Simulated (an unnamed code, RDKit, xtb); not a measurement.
# C3H8AlF: ranking a sample of isomers, part 2 of 2

Which of a sample of isomers of C3H8AlF is the most stable in the gas at 298.15 K, and what are its properties? The sample is small against all isomers, and the most stable one of this formula need not be in it.

xtb, the unnamed code and PySCF; isolated molecules.

### Step 7. Are they minima? Harmonic frequencies

The lowest few in one piece go on as finalists. In this search the thermal terms come from GFN2-xTB at its own nearest minimum. The first, c979a:

Input file start.xyz:

```xyz
13
c979a
C     -0.163931    -0.007986     2.689145
C      0.344883     0.745722     1.453410
C     -1.464404    -1.440789    -0.533277
Al    -0.273553     0.076447    -0.276232
F      0.276119     0.886651    -1.636384
H     -1.264697     0.009234     2.757712
H      0.133791    -1.069991     2.675223
H      0.221741     0.419899     3.630214
H      0.074272     1.818127     1.517531
H      1.452554     0.754573     1.435979
H     -1.024151    -2.366018    -0.120475
H     -2.419082    -1.296057     0.002978
H     -1.701639    -1.629643    -1.592279
```

Run with:

```console
$ xtb start.xyz --gfn 2 --ohess tight
```

Output (excerpt; [...] marks lines left out):

```text
* xtb version 6.7.1
[...]
          :  # basis functions                  34          :
[...]
          :  # electrons                        30          :
[...]
          :  Hamiltonian                  GFN2-xTB          :
[...]
          :  net charge                          0          :
          :  unpaired electrons                  0          :
[...]
   *** convergence criteria satisfied after 12 iterations ***
[...]
   *** GEOMETRY OPTIMIZATION CONVERGED AFTER 8 ITERATIONS ***
[...]
   *** convergence criteria satisfied after 3 iterations ***
[...]
         ::                     SUMMARY                     ::
         :::::::::::::::::::::::::::::::::::::::::::::::::::::
         :: total energy             -16.360864491699 Eh    ::
         :: gradient norm              0.000167910648 Eh/a0 ::
         :: HOMO-LUMO gap              4.035127662572 eV    ::
         ::.................................................::
         :: SCC energy               -16.537217386061 Eh    ::
         :: -> isotropic ES            0.042244145054 Eh    ::
         :: -> anisotropic ES          0.003541898623 Eh    ::
         :: -> anisotropic XC          0.001970394477 Eh    ::
         :: -> dispersion             -0.005644997397 Eh    ::
         :: repulsion energy           0.176352894363 Eh    ::
         :: add. restraining           0.000000000000 Eh    ::
         :: total charge              -0.000000000000 e     ::
         :::::::::::::::::::::::::::::::::::::::::::::::::::::
[...]
        15        2.0000           -0.3712387             -10.1019 (HOMO)
        16                         -0.2229504              -6.0668 (LUMO)
[...]
molecular dipole:
                 x           y           z       tot (Debye)
 q only:       -0.284      -0.412       0.603
   full:       -0.342      -0.500       0.762       2.474
molecular quadrupole (traceless):
[...]
          | TOTAL ENERGY              -16.360864491699 Eh   |
          | TOTAL ENTHALPY            -16.252597342364 Eh   |
          | TOTAL FREE ENERGY         -16.294031667208 Eh   |
          | GRADIENT NORM               0.000167912329 Eh/α |
[...]
```

### Step 8. Zero-point energy and free-energy terms

As xtb prints them, at 298.15 K, with its own treatment of low modes:

```csv
label,SMILES,spin,lowest mode (cm⁻¹),zero-point (kcal/mol),G − E (kcal/mol)
c979a,C[CH2][Al]([CH3])[F],singlet,22i,62.3,41.9
c181b,[CH3][CH]1[F][AlH]1[CH3] ‡,singlet,64,59.4,39.0
c181a,[CH3][CH]1[F][AlH]1[CH3] ‡,singlet,64,59.5,39.0
```

‡ marks the bonded skeleton alone, with all bonds drawn single: no Lewis structure was assigned that passes a check against the bond lengths.

c979a keeps an imaginary mode, a small one that points to a nearly free motion; the harmonic terms are rough for it.

### Step 9. Last filter: a higher level

Each finalist gets a single point at CCSD(T)/def2-SVP + MP2/def2-TZVPP - MP2/def2-SVP.

c979a, CCSD(T)/def2-SVP:

Input file input.yaml:

```yaml
crystal:
  periodic: [false, false, false]
  atoms:
    - {symbol: C, position_ang: [-0.163931, -0.007986, 2.689145]}
    - {symbol: C, position_ang: [0.344883, 0.745722, 1.453410]}
    - {symbol: C, position_ang: [-1.464404, -1.440789, -0.533277]}
    - {symbol: Al, position_ang: [-0.273553, 0.076447, -0.276232]}
    - {symbol: F, position_ang: [0.276119, 0.886651, -1.636384]}
    - {symbol: H, position_ang: [-1.264697, 0.009234, 2.757712]}
    - {symbol: H, position_ang: [0.133791, -1.069991, 2.675223]}
    - {symbol: H, position_ang: [0.221741, 0.419899, 3.630214]}
    - {symbol: H, position_ang: [0.074272, 1.818127, 1.517531]}
    - {symbol: H, position_ang: [1.452554, 0.754573, 1.435979]}
    - {symbol: H, position_ang: [-1.024151, -2.366018, -0.120475]}
    - {symbol: H, position_ang: [-2.419082, -1.296057, 0.002978]}
    - {symbol: H, position_ang: [-1.701639, -1.629643, -1.592279]}
basis:
  gaussian:
    orbitals: def2-SVP
correlation:
  method: ccsd_t
  frozen_orbitals: {C: 1, F: 1, Al: 5, H: 0}
```

Run with:

```console
$ dft run input.yaml --threads 2 --pin off --max-ram 5220MiB --events-out events.jsonl --progress --plain --runs-dir runs
```

Output (excerpt; [...] marks lines left out):

```text
Warning: RAYON_NUM_THREADS=2 ignored (pool sized by the plan → 2); use --threads N
Functional definition: HF
  name "HF"
[...]
1144 factors; integrals over basis functions are off by at most 1.4e-3 eV
[...]
mean field -12502.63913848 eV, -459.4635137460 hartree, gradient 9.6e-7 eV, S^2 0.000000; 0 other end points of the search recorded, 0 dependent functions left out
9 core orbitals not correlated: weight in the atoms' cores, before any rotation towards them, 1.000 or more for the frozen orbitals, at most 0.000 for the correlated occupied ones
reference -12502.63913848 eV, -459.4635137460 hartree; 15, 15 occupied and 90, 90 virtual orbitals, 1144 factors
second order -18.65949960 eV of doubles, -0.00000000 eV of singles
cycle   1  -19.56093511 eV  change   -9.0e-1 eV  update   9.3e-2
[...]
cycle   9  -20.11889580 eV  change   -5.0e-7 eV  update   1.4e-5
perturbative correction -0.48535405 eV, -0.0178364324 hartree
Total energy: -12523.24338834 eV, -460.2207059621 hartree
```

Run time: 4.5 s. Hardware: 2 threads of Intel Xeon 6975P-C (Granite Rapids), shared host; peak memory 0.64 GiB.

### Step 10. c979a at MP2/def2-TZVPP

Input file input.yaml:

```yaml
crystal:
  periodic: [false, false, false]
  atoms:
    - symbol: C
      position_ang: [-0.163931, -0.007986, 2.689145]
    - symbol: C
      position_ang: [0.344883, 0.745722, 1.453410]
    - symbol: C
      position_ang: [-1.464404, -1.440789, -0.533277]
    - symbol: Al
      position_ang: [-0.273553, 0.076447, -0.276232]
    - symbol: F
      position_ang: [0.276119, 0.886651, -1.636384]
    - symbol: H
      position_ang: [-1.264697, 0.009234, 2.757712]
    - symbol: H
      position_ang: [0.133791, -1.069991, 2.675223]
    - symbol: H
      position_ang: [0.221741, 0.419899, 3.630214]
    - symbol: H
      position_ang: [0.074272, 1.818127, 1.517531]
    - symbol: H
      position_ang: [1.452554, 0.754573, 1.435979]
    - symbol: H
      position_ang: [-1.024151, -2.366018, -0.120475]
    - symbol: H
      position_ang: [-2.419082, -1.296057, 0.002978]
    - symbol: H
      position_ang: [-1.701639, -1.629643, -1.592279]
basis:
  gaussian:
    orbitals: def2-TZVPP
correlation:
  method: mp2
  frozen_orbitals: {C: 1, F: 1, Al: 5, H: 0}
```

Run with:

```console
$ dft run input.yaml --threads 2 --pin off --max-ram 5220MiB --events-out events.jsonl --progress --plain --runs-dir runs
```

Output:

```text
Warning: RAYON_NUM_THREADS=2 ignored (pool sized by the plan → 2); use --threads N
[... 2 set-up lines as earlier in the session ...]
  exchange = exact_x
  correlation = 0
1624 factors; integrals over basis functions are off by at most 1.3e-3 eV
mean field evaluation 1: about -12507.2048 eV, gradient 4.6e1 eV
mean field evaluation 2: about -12507.3317 eV, gradient 4.6e1 eV
mean field evaluation 4: about -12511.8817 eV, gradient 4.1e0 eV
mean field evaluation 8: about -12511.9505 eV, gradient 2.6e-1 eV
mean field -12511.95077311 eV, -459.8057100071 hartree, gradient 6.6e-6 eV, S^2 0.000000; 0 other end points of the search recorded, 0 dependent functions left out
9 core orbitals not correlated: weight in the atoms' cores, before any rotation towards them, 1.000 or more for the frozen orbitals, at most 0.000 for the correlated occupied ones
reference -12511.95077311 eV, -459.8057100071 hartree; 15, 15 occupied and 254, 254 virtual orbitals, 1624 factors
second order -23.51972048 eV of doubles, -0.00000000 eV of singles
Total energy: -12535.47049359 eV, -460.6700437923 hartree
```

It took 3.9 s on 2 threads of Intel Xeon 6975P-C (Granite Rapids), shared host; peak memory 0.71 GiB.

### Step 11. c181b at CCSD(T)/def2-SVP

Input file input.yaml:

```yaml
crystal:
  periodic: [false, false, false]
  atoms:
    - {symbol: C, position_ang: [-0.890380, 0.194308, 3.352226]}
    - {symbol: C, position_ang: [-0.816595, -0.233244, -0.022737]}
    - {symbol: C, position_ang: [-0.190839, -0.403680, -1.363349]}
    - {symbol: Al, position_ang: [0.111286, -0.177476, 1.718853]}
    - {symbol: F, position_ang: [-0.643343, -1.648380, 0.742101]}
    - {symbol: H, position_ang: [-1.977642, 0.063494, 3.219659]}
    - {symbol: H, position_ang: [-0.729667, 1.232676, 3.693553]}
    - {symbol: H, position_ang: [-0.579616, -0.455788, 4.188464]}
    - {symbol: H, position_ang: [1.697964, -0.257855, 1.645210]}
    - {symbol: H, position_ang: [-1.913766, -0.158599, -0.071016]}
    - {symbol: H, position_ang: [-0.660553, -1.201477, -1.963873]}
    - {symbol: H, position_ang: [0.893728, -0.581090, -1.305846]}
    - {symbol: H, position_ang: [-0.340480, 0.547219, -1.905213]}
basis:
  gaussian:
    orbitals: def2-SVP
correlation:
  method: ccsd_t
  frozen_orbitals: {C: 1, F: 1, Al: 5, H: 0}
```

Run with:

```console
$ dft run input.yaml --threads 2 --pin off --max-ram 5220MiB --events-out events.jsonl --progress --plain --runs-dir runs
```

Output (excerpt; [...] marks lines left out):

```text
Warning: RAYON_NUM_THREADS=2 ignored (pool sized by the plan → 2); use --threads N
[... 2 set-up lines as earlier in the session ...]
[...]
1142 factors; integrals over basis functions are off by at most 1.3e-3 eV
[...]
mean field -12499.87150252 eV, -459.3618050005 hartree, gradient 7.4e-7 eV, S^2 0.000000; 0 other end points of the search recorded, 0 dependent functions left out
9 core orbitals not correlated: weight in the atoms' cores, before any rotation towards them, 1.000 or more for the frozen orbitals, at most 0.000 for the correlated occupied ones
reference -12499.87150252 eV, -459.3618050005 hartree; 15, 15 occupied and 90, 90 virtual orbitals, 1142 factors
second order -18.50681470 eV of doubles, -0.00000000 eV of singles
cycle   1  -19.43724942 eV  change   -9.3e-1 eV  update   1.1e-1
[...]
cycle  10  -20.09407710 eV  change    7.3e-6 eV  update   1.7e-5
perturbative correction -0.52583087 eV, -0.0193239280 hartree
Total energy: -12520.49141049 eV, -460.1195726417 hartree
```

Run time: 4.5 s. Hardware: 2 threads of Intel Xeon 6975P-C (Granite Rapids), shared host; peak memory 0.65 GiB.

### Step 12. Putting it together

Energies in kcal/mol from c979a; G adds the thermal terms to the CCSD(T)/def2-SVP + MP2/def2-TZVPP - MP2/def2-SVP energy. The columns left of the relaxed level are at the tight-binding geometries.

```csv
label,SMILES,spin,GFN2-xTB,HF/STO-3G,r2SCAN-D4/def2-SVP,"r2SCAN-D4/def2-SVP, relaxed",HF/def2-SVP,MP2/def2-SVP,CCSD(T)/def2-SVP + MP2/def2-TZVPP - MP2/def2-SVP,G,share at equilibrium,T1
c979a,C[CH2][Al]([CH3])[F],singlet,0.0,0.0,0.0,0.0,0.0,0.0,0.0,0.0,100.0 %,0.011
c181b,[CH3][CH]1[F][AlH]1[CH3] ‡,singlet,51.9,45.8,61.9,60.5,63.8,67.3,65.5,62.5,< 0.1 %,0.013
c181a,[CH3][CH]1[F][AlH]1[CH3] ‡,singlet,52.2,45.2,62.1,60.6,64.0,67.4,65.6,62.7,< 0.1 %,0.013
```

‡ marks the bonded skeleton alone, with all bonds drawn single: no Lewis structure was assigned that passes a check against the bond lengths.

Lowest found: c979a, `C[CH2][Al]([CH3])[F]`, a singlet. Bond lengths: C1–C2 1.534 Å, C2–Al4 1.955 Å, C3–Al4 1.946 Å, Al4–F5 1.676 Å, C1–H6 1.103 Å, C1–H7 1.103 Å, C1–H8 1.103 Å, C2–H9 1.108 Å, C2–H10 1.108 Å, C3–H11 1.105 Å, C3–H12 1.105 Å, C3–H13 1.102 Å. Some angles: C1–C2–Al4 116.1°, C2–Al4–C3 125.3°, C2–Al4–F5 116.7°, C3–Al4–F5 118.1°, C1–C2–H9 110.4°, C1–C2–H10 110.4°, Al4–C2–H9 107.8°, Al4–C2–H10 107.8°, C2–C1–H6 111.9°, C2–C1–H7 111.9°.

```xyz
13

C    -0.1639   -0.0080    2.6891
C     0.3449    0.7457    1.4534
C    -1.4644   -1.4408   -0.5333
Al   -0.2736    0.0764   -0.2762
F     0.2761    0.8867   -1.6364
H    -1.2647    0.0092    2.7577
H     0.1338   -1.0700    2.6752
H     0.2217    0.4199    3.6302
H     0.0743    1.8181    1.5175
H     1.4526    0.7546    1.4360
H    -1.0242   -2.3660   -0.1205
H    -2.4191   -1.2961    0.0030
H    -1.7016   -1.6296   -1.5923
```

### Step 13. Results

This closing draws on all 2 parts.

```
                                 quantity                                                                   value
                   lowest structure found                                           C[CH2][Al]([CH3])[F], singlet
                            next finalist          [CH3][CH]1[F][AlH]1[CH3] ‡, singlet, 62.5 kcal/mol higher in G
share at equilibrium, among the finalists                                                                 100.0 %
                                   funnel  10 starts, 8 minima at GFN2-xTB, 6 screening runs, 3 relaxed, 3 ranked
```

In words: `C[CH2][Al]([CH3])[F]` comes out lowest. The margin of 62.5 kcal/mol over the next finalist is beyond the usual error of the last level; it says nothing of structures that weren't ranked. GFN2-xTB, HF/STO-3G, r2SCAN-D4/def2-SVP, r2SCAN-D4/def2-SVP, relaxed, HF/def2-SVP and MP2/def2-SVP already put its bonding pattern lowest among the structures in one piece. The search is not exhaustive (a finite list of starts, one conformer a finalist), so a lower isomer can't be ruled out. Only 4 drawn patterns were tried, so whole families of isomers are missing, and the result ranks this sample alone. The lowest isomer need not be the one that is made and kept in a bottle, which depends on barriers.

‡ marks the bonded skeleton alone, with all bonds drawn single: no Lewis structure was assigned that passes a check against the bond lengths.
